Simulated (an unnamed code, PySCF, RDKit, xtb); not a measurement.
# Which structure has the formula SiNH3ClO+?, part 2 of 2

Given the formula SiNH3ClO+ (charge +1) and nothing else, which arrangement of the atoms is the most stable in the gas at 298.15 K, and what are its properties?

xtb, the unnamed code and PySCF; isolated molecules.

### Step 12. c684a at CCSD(T)/def2-TZVP

input.yaml

```yaml
basis:
  gaussian: {orbitals: def2-TZVP}
crystal:
  periodic: [false, false, false]
  atoms:
    - symbol: Cl
      position_ang: [0.915544, 0.502751, -4.543818]
    - symbol: N
      position_ang: [-0.650082, -0.201842, -2.001173]
    - symbol: O
      position_ang: [2.001197, -1.204210, -1.931498]
    - symbol: Si
      position_ang: [1.045738, -0.419929, -2.800369]
    - symbol: H
      position_ang: [-0.626593, -0.671344, -1.082162]
    - symbol: H
      position_ang: [-1.422553, -0.618511, -2.542885]
    - symbol: H
      position_ang: [-0.911221, 0.782876, -1.840085]
total_charge: 1
correlation: {method: ccsd_t, frozen_orbitals: {"N": 1, Cl: 5, O: 1, H: 0, Si: 5}}
```

Launch:

```console
$ dft run input.yaml --threads 1 --pin off --max-ram 2610MiB --events-out events.jsonl --progress --plain --runs-dir runs
```

What it wrote (excerpt; [...] marks lines left out):

```text
Warning: RAYON_NUM_THREADS=1 ignored (pool sized by the plan → 1); use --threads N
Functional definition: HF
  name "HF"
[...]
982 factors; integrals over basis functions are off by at most 1.2e-3 eV
[...]
mean field -23929.21055473 eV, -879.3822680848 hartree, gradient 4.5e-6 eV, S^2 0.000000; 0 other end points of the search recorded, 0 dependent functions left out
12 core orbitals not correlated: weight in the atoms' cores, before any rotation towards them, 1.000 or more for the frozen orbitals, at most 0.000 for the correlated occupied ones
reference -23929.21055473 eV, -879.3822680848 hartree; 12, 12 occupied and 130, 130 virtual orbitals, 982 factors
second order -20.11957706 eV of doubles, -0.00000000 eV of singles
cycle   1  -20.07948238 eV  change    4.0e-2 eV  update   1.3e-1
[...]
cycle  10  -20.75149147 eV  change   -3.5e-6 eV  update   2.2e-5
perturbative correction -0.91371662 eV, -0.0335784664 hartree
Total energy: -23950.87576281 eV, -880.1784497968 hartree
```

Run time: 64 s. Hardware: 1 thread of Intel Xeon at 2.50GHz (Skylake/Cascade Lake), shared host; peak memory 1 GiB.

### Step 13. Free energies and the winner

Energies in kcal/mol from c649a; G adds the thermal terms to the CCSD(T)/def2-TZVP energy. The columns left of the relaxed level are at the tight-binding geometries.

| label | SMILES | spin | GFN2-xTB | HF/STO-3G | r2SCAN-D4/def2-SVP | PBE0-D3(BJ)/def2-SVP | HF/def2-TZVP | MP2/def2-TZVP | CCSD(T)/def2-TZVP | G | share at equilibrium | T1 |
| --- | --- | --- | --- | --- | --- | --- | --- | --- | --- | --- | --- | --- |
| c649a | [NH2+]=[Si](O)Cl | singlet | 0.0 | 0.0 | 0.0 | 0.0 | 0.0 | 0.0 | 0.0 | 0.0 | 100.0 % | 0.012 |
| c684a | [NH3+][Si](=O)Cl | singlet | 12.3 | 33.3 | 29.5 | 30.6 | 41.7 | 28.1 | 29.2 | 30.0 | < 0.1 % | 0.017 |
| c009a | N=[Si]([OH2+])Cl | singlet | 39.4 | 62.7 | 59.5 | 57.6 | 70.6 | 59.7 | 59.8 | 58.8 | < 0.1 % | 0.015 |

Lowest found: c649a, `[NH2+]=[Si](O)Cl`, a singlet of point group Cs. Bond lengths: Cl1–Si4 1.964 Å, N2–Si4 1.644 Å, O3–Si4 1.582 Å, N2–H5 1.019 Å, N2–H6 1.019 Å, O3–H7 0.966 Å. Angles: Cl1–Si4–N2 119.7°, Cl1–Si4–O3 115.8°, N2–Si4–O3 124.5°, Si4–N2–H5 122.2°, Si4–N2–H6 124.6°, Si4–O3–H7 132.5°, H5–N2–H6 113.2°.

```xyz
7

Cl    0.2719    0.9559   -4.5007
N     0.0611    0.4296   -1.4288
O    -0.0275   -1.7669   -3.2510
Si    0.0873   -0.2204   -2.9384
H     0.1378    1.4333   -1.2677
H    -0.0312   -0.1084   -0.5687
H    -0.1249   -2.5423   -2.6827
```

### Step 14. Density, orbitals and dipole (PBE0/def2-TZVPD)

input.yaml

```yaml
crystal:
  periodic: [false, false, false]
  atoms:
    - {symbol: Cl, position_ang: [0.271949, 0.955861, -4.500712]}
    - {symbol: "N", position_ang: [0.061063, 0.429599, -1.428797]}
    - {symbol: O, position_ang: [-0.027471, -1.766899, -3.251029]}
    - {symbol: Si, position_ang: [0.087310, -0.220441, -2.938431]}
    - {symbol: H, position_ang: [0.137781, 1.433346, -1.267748]}
    - {symbol: H, position_ang: [-0.031174, -0.108364, -0.568684]}
    - {symbol: H, position_ang: [-0.124881, -2.542312, -2.682721]}
basis:
  gaussian: {orbitals: def2-TZVPD}
total_charge: 1
hamiltonian: {xc: pbe0}
output: {forces: true, orbitals: {seedname: orbitals}}
```

Launch:

```console
$ dft run input.yaml --threads 1 --pin off --max-ram 2610MiB --events-out events.jsonl --progress --plain --runs-dir runs
```

What it wrote (excerpt; [...] marks lines left out):

```text
Warning: RAYON_NUM_THREADS=1 ignored (pool sized by the plan → 1); use --threads N
[... 2 set-up lines as earlier in the session ...]
[...]
1120 factors; their error is unknown
[...]
mean field -23972.86663270 eV, -880.9865993590 hartree, gradient 5.1e-5 eV, S^2 0.000000; 0 other end points of the search recorded, 0 dependent functions left out
[...]
reference -23972.86667075 eV, -880.9866007574 hartree; 24, 24 occupied and 169, 169 virtual orbitals, 1120 factors
[...]
Atom 2 at    -0.027471    -1.766899    -3.251029 Å, force     0.037737     0.524687     0.123392 eV/Å
Atom 3 at     0.087310    -0.220441    -2.938431 Å, force    -0.023118    -0.304460    -0.054550 eV/Å
Atom 4 at     0.137781     1.433346    -1.267748 Å, force    -0.023197    -0.314975    -0.066484 eV/Å
Atom 5 at    -0.031174    -0.108364    -0.568684 Å, force     0.028096     0.149535    -0.284393 eV/Å
Atom 6 at    -0.124881    -2.542312    -2.682721 Å, force     0.019986     0.217562    -0.021419 eV/Å
Dipole moment:    -0.066668    -0.229079     0.868185 e Å
```

It took 20 s on 1 thread of Intel Xeon at 2.50GHz (Skylake/Cascade Lake), shared host; peak memory 0.43 GiB.

### Step 15. Frequencies after a tight-binding relaxation (GFN2-xTB)

start.xyz

```xyz
7
c649a
Cl     0.271949     0.955861    -4.500712
N      0.061063     0.429599    -1.428797
O     -0.027471    -1.766899    -3.251029
Si     0.087310    -0.220441    -2.938431
H      0.137781     1.433346    -1.267748
H     -0.031174    -0.108364    -0.568684
H     -0.124881    -2.542312    -2.682721
```

Launch:

```console
$ xtb start.xyz --gfn 2 --ohess tight --chrg 1
```

What it wrote (excerpt; [...] marks lines left out):

```text
[...]
         ::                     SUMMARY                     ::
         :::::::::::::::::::::::::::::::::::::::::::::::::::::
         :: total energy             -14.469967072032 Eh    ::
         :: gradient norm              0.000184632388 Eh/a0 ::
         :: HOMO-LUMO gap              5.733178728272 eV    ::
         ::.................................................::
         :: SCC energy               -14.582481212250 Eh    ::
         :: -> isotropic ES            0.125432423116 Eh    ::
         :: -> anisotropic ES         -0.012450872864 Eh    ::
         :: -> anisotropic XC         -0.009856757017 Eh    ::
         :: -> dispersion             -0.003571525782 Eh    ::
         :: repulsion energy           0.112514140217 Eh    ::
         :: add. restraining           0.000000000000 Eh    ::
         :: total charge               1.000000000000 e     ::
         :::::::::::::::::::::::::::::::::::::::::::::::::::::
[...]
          | TOTAL ENERGY              -14.469967072036 Eh   |
          | TOTAL ENTHALPY            -14.422728574271 Eh   |
          | TOTAL FREE ENERGY         -14.458881218650 Eh   |
          | GRADIENT NORM               0.000184739151 Eh/α |
[...]
```

### Step 16. Electronic excitations (TD-B3LYP/def2-SVPD)

An in-house driver calls PySCF's response routines at TD-B3LYP/def2-SVPD; it has no typed input.

What it wrote:

```text
coarse grid: 7256 points
cycle   1  E = -880.8002498211  dE =  8.525e-01  |g| = 7.589e-01  |ddm| = 3.455e+00
cycle   2  E = -880.5694762769  dE =  2.308e-01  |g| = 1.316e+00  |ddm| = 1.928e+00
cycle   3  E = -880.9163826705  dE = -3.469e-01  |g| = 1.305e-01  |ddm| = 1.189e+00
cycle   4  E = -880.9191733489  dE = -2.791e-03  |g| = 6.970e-02  |ddm| = 1.830e-01
cycle   5  E = -880.9202397178  dE = -1.066e-03  |g| = 1.062e-02  |ddm| = 6.107e-02
cycle   6  E = -880.9202633213  dE = -2.360e-05  |g| = 4.640e-03  |ddm| = 1.662e-02
cycle   7  E = -880.9202689664  dE = -5.645e-06  |g| = 6.795e-04  |ddm| = 6.200e-03
final grid: 61992 points
cycle   8  E = -881.0224393908  dE = -1.413e-05  |g| = 3.416e-03  |ddm| = 2.689e-02
cycle   9  E = -881.0224345073  dE =  4.884e-06  |g| = 5.809e-03  |ddm| = 7.585e-03
cycle  10  E = -881.0224418962  dE = -7.389e-06  |g| = 3.804e-04  |ddm| = 4.789e-03
cycle  11  E = -881.0224419201  dE = -2.384e-08  |g| = 1.916e-04  |ddm| = 5.684e-04
cycle  12  E = -881.0224419283  dE = -8.193e-09  |g| = 4.151e-05  |ddm| = 2.086e-04
cycle  13  E = -881.0224419286  dE = -3.477e-10  |g| = 1.166e-05  |ddm| = 4.704e-05
converged SCF energy = -881.0224419286

Static polarisability (au): isotropic 42.790, principal 32.463 44.308 51.598

Singlet excitations
state   eV       nm        f      main configurations
  1   6.3325    195.8   0.00598   H->L 0.99
  2   7.1487    173.4   0.01002   H-1->L 0.85, H->L+1 0.13
  3   7.2917    170.0   0.00678   H-2->L 0.89, H-1->L+1 0.10
  4   7.3053    169.7   0.12230   H->L+1 0.78, H-1->L 0.13
  5   7.3213    169.3   0.00138   H-1->L+1 0.90, H-2->L 0.10
  6   8.0173    154.6   0.05992   H-2->L+1 0.88
  7   8.5396    145.2   0.00000   H-3->L+1 0.97
  8   8.5894    144.3   0.11257   H-3->L 0.87

Triplet excitations (Tamm-Dancoff, eV): 5.8365 5.9090 6.7589
```

The roots found:

```
excited state  energy (eV)  strength
            1        6.332    0.0060
            2        7.149    0.0100
            3        7.292    0.0068
            4        7.305    0.1223
            5        7.321    0.0014
            6        8.017    0.0599
            7        8.540    0.0000
            8        8.589    0.1126
```

### Step 17. NMR shieldings (GIAO PBE0/pcSseg-1)

An in-house driver calls PySCF's response routines at GIAO PBE0/pcSseg-1; it has no typed input.

What it wrote:

```text
coarse grid: 7256 points
cycle   1  E = -880.7099422560  dE =  8.693e-01  |g| = 7.271e-01  |ddm| = 2.541e+00
cycle   2  E = -880.5736735799  dE =  1.363e-01  |g| = 1.127e+00  |ddm| = 1.186e+00
cycle   3  E = -880.8125667127  dE = -2.389e-01  |g| = 1.088e-01  |ddm| = 7.281e-01
cycle   4  E = -880.8144058416  dE = -1.839e-03  |g| = 5.617e-02  |ddm| = 1.053e-01
cycle   5  E = -880.8150462114  dE = -6.404e-04  |g| = 8.328e-03  |ddm| = 3.737e-02
cycle   6  E = -880.8150582556  dE = -1.204e-05  |g| = 4.150e-03  |ddm| = 9.740e-03
cycle   7  E = -880.8150622069  dE = -3.951e-06  |g| = 5.149e-04  |ddm| = 4.055e-03
final grid: 61992 points
cycle   8  E = -880.8431209711  dE = -1.249e-05  |g| = 8.106e-03  |ddm| = 1.088e-02
cycle   9  E = -880.8431009232  dE =  2.005e-05  |g| = 1.294e-02  |ddm| = 1.117e-02
cycle  10  E = -880.8431323895  dE = -3.147e-05  |g| = 7.457e-04  |ddm| = 7.207e-03
cycle  11  E = -880.8431324713  dE = -8.183e-08  |g| = 1.490e-04  |ddm| = 6.245e-04
cycle  12  E = -880.8431324763  dE = -4.972e-09  |g| = 4.899e-05  |ddm| = 1.921e-04
cycle  13  E = -880.8431324768  dE = -5.484e-10  |g| = 9.336e-06  |ddm| = 5.200e-05
converged SCF energy = -880.8431324768

GIAO shielding tensors (ppm)
atom      isotropic    diamagn.    paramagn.     s11        s22        s33       span
  0 Cl     880.593    1144.817    -264.224    783.002    818.270   1040.507    257.505
  1 N      200.245     322.537    -122.292    151.637    201.140    247.958     96.321
  2 O      254.031     382.907    -128.876    205.291    256.333    300.471     95.180
  3 Si     324.978     879.591    -554.613    288.293    309.526    377.116     88.823
  4 H       26.950      29.874      -2.924     20.480     23.934     36.436     15.956
  5 H       27.284      33.299      -6.015     20.755     22.523     38.574     17.818
  6 H       25.559      29.049      -3.490     17.601     18.929     40.147     22.546
```

Isotropic shieldings (absolute, not shifts):

| atoms | shielding (ppm) |
| --- | --- |
| Cl1 | 880.6 |
| N2 | 200.2 |
| O3 | 254.0 |
| Si4 | 325.0 |
| H5 | 26.95 |
| H6 | 27.28 |
| H7 | 25.56 |

### Step 18. One electron fewer at the same geometry (PBE0/def2-TZVPD)

input.yaml

```yaml
crystal:
  periodic: [false, false, false]
  atoms:
    - {symbol: Cl, position_ang: [0.271949, 0.955861, -4.500712]}
    - {symbol: N, position_ang: [0.061063, 0.429599, -1.428797]}
    - {symbol: O, position_ang: [-0.027471, -1.766899, -3.251029]}
    - {symbol: Si, position_ang: [0.087310, -0.220441, -2.938431]}
    - {symbol: H, position_ang: [0.137781, 1.433346, -1.267748]}
    - {symbol: H, position_ang: [-0.031174, -0.108364, -0.568684]}
    - {symbol: H, position_ang: [-0.124881, -2.542312, -2.682721]}
basis:
  gaussian: {orbitals: def2-TZVPD}
magnetization: {spin_polarized: true, initial_magnetization: 1}
hamiltonian: {xc: {name: PBE0}}
total_charge: 2
```

Launch:

```console
$ dft run input.yaml --threads 1 --pin off --max-ram 2610MiB --events-out events.jsonl --progress --plain --runs-dir runs
```

What it wrote (excerpt; [...] marks lines left out):

```text
Warning: RAYON_NUM_THREADS=1 ignored (pool sized by the plan → 1); use --threads N
[... 2 set-up lines as earlier in the session ...]
[...]
1120 factors; their error is unknown
[...]
mean field -23955.87862202 eV, -880.3623014815 hartree, gradient 8.3e-6 eV, S^2 0.762083; 4 other end points of the search recorded, 0 dependent functions left out
reference -23955.87865414 eV, -880.3623026620 hartree; 24, 23 occupied and 169, 170 virtual orbitals, 1120 factors
Total energy: -23955.87865414 eV, -880.3623026620 hartree
```

It took 47 s on 1 thread of Intel Xeon at 2.50GHz (Skylake/Cascade Lake), shared host; peak memory 0.53 GiB.

Difference from the parent: 16.99 eV.

### Step 19. One electron more at the same geometry (PBE0/def2-TZVPD)

input.yaml

```yaml
crystal:
  periodic: [false, false, false]
  atoms:
    - symbol: Cl
      position_ang: [0.271949, 0.955861, -4.500712]
    - symbol: "N"
      position_ang: [0.061063, 0.429599, -1.428797]
    - symbol: O
      position_ang: [-0.027471, -1.766899, -3.251029]
    - symbol: Si
      position_ang: [0.087310, -0.220441, -2.938431]
    - symbol: H
      position_ang: [0.137781, 1.433346, -1.267748]
    - symbol: H
      position_ang: [-0.031174, -0.108364, -0.568684]
    - symbol: H
      position_ang: [-0.124881, -2.542312, -2.682721]
basis:
  gaussian:
    orbitals: def2-TZVPD
hamiltonian:
  xc: pbe0
scf:
  lower_state_search: off
magnetization:
  spin_polarized: true
  initial_magnetization: 1
```

Launch:

```console
$ dft run input.yaml --threads 1 --pin off --max-ram 2610MiB --events-out events.jsonl --progress --plain --runs-dir runs
```

What it wrote (excerpt; [...] marks lines left out):

```text
Warning: RAYON_NUM_THREADS=1 ignored (pool sized by the plan → 1); use --threads N
[... 2 set-up lines as earlier in the session ...]
[...]
1120 factors; their error is unknown
[...]
mean field -23977.80010591 eV, -881.1679011556 hartree, gradient 5.7e-6 eV, S^2 0.755812; 0 other end points of the search recorded, 0 dependent functions left out
reference -23977.80015019 eV, -881.1679027829 hartree; 25, 24 occupied and 168, 169 virtual orbitals, 1120 factors
Total energy: -23977.80015019 eV, -881.1679027829 hartree
Checks for a lower state left out: stability, starts, cluster_reference, orbital_swaps, neighbouring_geometries, increment
```

Wall time 18 s (1 thread of Intel Xeon at 2.50GHz (Skylake/Cascade Lake), shared host); peak memory 0.47 GiB.

Parent less the species with the added electron: 4.93 eV.

### Step 20. The triplet at the same geometry (PBE0/def2-TZVPD)

input.yaml

```yaml
crystal:
  periodic: [false, false, false]
  atoms:
    - {symbol: Cl, position_ang: [0.271949, 0.955861, -4.500712]}
    - {symbol: N, position_ang: [0.061063, 0.429599, -1.428797]}
    - {symbol: O, position_ang: [-0.027471, -1.766899, -3.251029]}
    - {symbol: Si, position_ang: [0.087310, -0.220441, -2.938431]}
    - {symbol: H, position_ang: [0.137781, 1.433346, -1.267748]}
    - {symbol: H, position_ang: [-0.031174, -0.108364, -0.568684]}
    - {symbol: H, position_ang: [-0.124881, -2.542312, -2.682721]}
basis:
  gaussian: {orbitals: def2-TZVPD}
total_charge: 1
magnetization: {spin_polarized: true, initial_magnetization: 2}
hamiltonian: {xc: pbe0}
```

Launch:

```console
$ dft run input.yaml --threads 1 --pin off --max-ram 2610MiB --events-out events.jsonl --progress --plain --runs-dir runs
```

What it wrote (excerpt; [...] marks lines left out):

```text
Warning: RAYON_NUM_THREADS=1 ignored (pool sized by the plan → 1); use --threads N
[... 2 set-up lines as earlier in the session ...]
[...]
1120 factors; their error is unknown
[...]
mean field -23966.84232104 eV, -880.7652099892 hartree, gradient 1.5e-5 eV, S^2 2.006035; 6 other end points of the search recorded, 0 dependent functions left out
reference -23966.84237455 eV, -880.7652119553 hartree; 25, 23 occupied and 168, 170 virtual orbitals, 1120 factors
Total energy: -23966.84237455 eV, -880.7652119553 hartree
```

It took 96 s on 1 thread of Intel Xeon at 2.50GHz (Skylake/Cascade Lake), shared host; peak memory 0.75 GiB.

It lies 6.02 eV above the singlet.

### Step 21. Stability of the closed-shell solution (PBE0/def2-SVP)

run.py

```python
# [NH2+]=[Si](O)Cl
from pyscf import gto, dft

molecule = gto.M(
    atom='''
Cl   0.271949   0.955861  -4.500712
N    0.061063   0.429599  -1.428797
O   -0.027471  -1.766899  -3.251029
Si   0.087310  -0.220441  -2.938431
H    0.137781   1.433346  -1.267748
H   -0.031174  -0.108364  -0.568684
H   -0.124881  -2.542312  -2.682721
''',
    basis='def2-svp',
    verbose=3,
    max_memory=1860,
    charge=1,
)

calc0 = dft.RKS(molecule, xc='pbe0')
calc0 = calc0.density_fit(auxbasis='def2-universal-jkfit')
calc0.grids.level = 3
calc0.max_cycle = 100
calc0.kernel()
if not calc0.converged:
    calc0 = calc0.newton().run(calc0.mo_coeff, calc0.mo_occ)

e_tot = calc0.e_tot
print('E(%s) = %.9f' % ('PBE0', e_tot))
mo_i, mo_e, stable_i, stable_e = calc0.stability(internal=True, external=True, return_status=True)
print('stable: internal', stable_i, 'external', stable_e)
```

Launch:

```console
$ OMP_NUM_THREADS=1 python run.py
```

What it wrote:

```text
converged SCF energy = -880.553938857372
E(PBE0) = -880.553938857
<class 'pyscf.df.df_jk.DFRKS'> wavefunction is stable in the internal stability analysis
<class 'pyscf.df.df_jk.DFRKS'> wavefunction is stable in the real -> complex stability analysis
<class 'pyscf.df.df_jk.DFRKS'> wavefunction is stable in the RHF/RKS -> UHF/UKS stability analysis
stable: internal True external True
```

### Step 22. What came out

This closing draws on all 2 parts.

| quantity | value |
| --- | --- |
| lowest structure found | [NH2+]=[Si](O)Cl, singlet, Cs |
| next finalist | [NH3+][Si](=O)Cl, singlet, 30.0 kcal/mol higher in G |
| share at equilibrium, among the finalists | 100.0 % |
| funnel | 41 starts, 29 minima at GFN2-xTB, 8 screening runs, 2 rescued, 3 relaxed, 3 ranked |
| harmonic wavenumbers, lowest and highest (PBE0-D3(BJ)/def2-SVP) | 228 and 3886 cm⁻¹ |
| rotational constants, same geometry | 0.2351, 0.1202, 0.07953 cm⁻¹ |
| HOMO energy (PBE0/def2-TZVPD) | -14.69 eV |
| LUMO energy (PBE0/def2-TZVPD) | -6.67 eV |
| HOMO–LUMO gap (PBE0/def2-TZVPD) | 8.02 eV |
| lowest excitation (TD-B3LYP/def2-SVPD) | 6.33 eV (f = 0.006) |
| strongest of the states computed, same level | 7.31 eV (f = 0.122) |
| lowest triplet excitation, same level, Tamm-Dancoff | 5.84 eV |
| vertical ionisation energy | 16.99 eV |
| vertical recombination energy (electron added) | 4.93 eV |
| vertical triplet less singlet | +6.02 eV |

`[NH2+]=[Si](O)Cl` comes out lowest. Among the finalists first place is clear (30.0 kcal/mol); structures outside the list aren't covered. GFN2-xTB, HF/STO-3G, r2SCAN-D4/def2-SVP, PBE0-D3(BJ)/def2-SVP, HF/def2-TZVP and MP2/def2-TZVP already put its bonding pattern lowest among the structures in one piece. Lowest found is not proven lowest: the search is finite, and each finalist counts with one conformer. Patterns outside the rules of the enumeration were met only by chance.
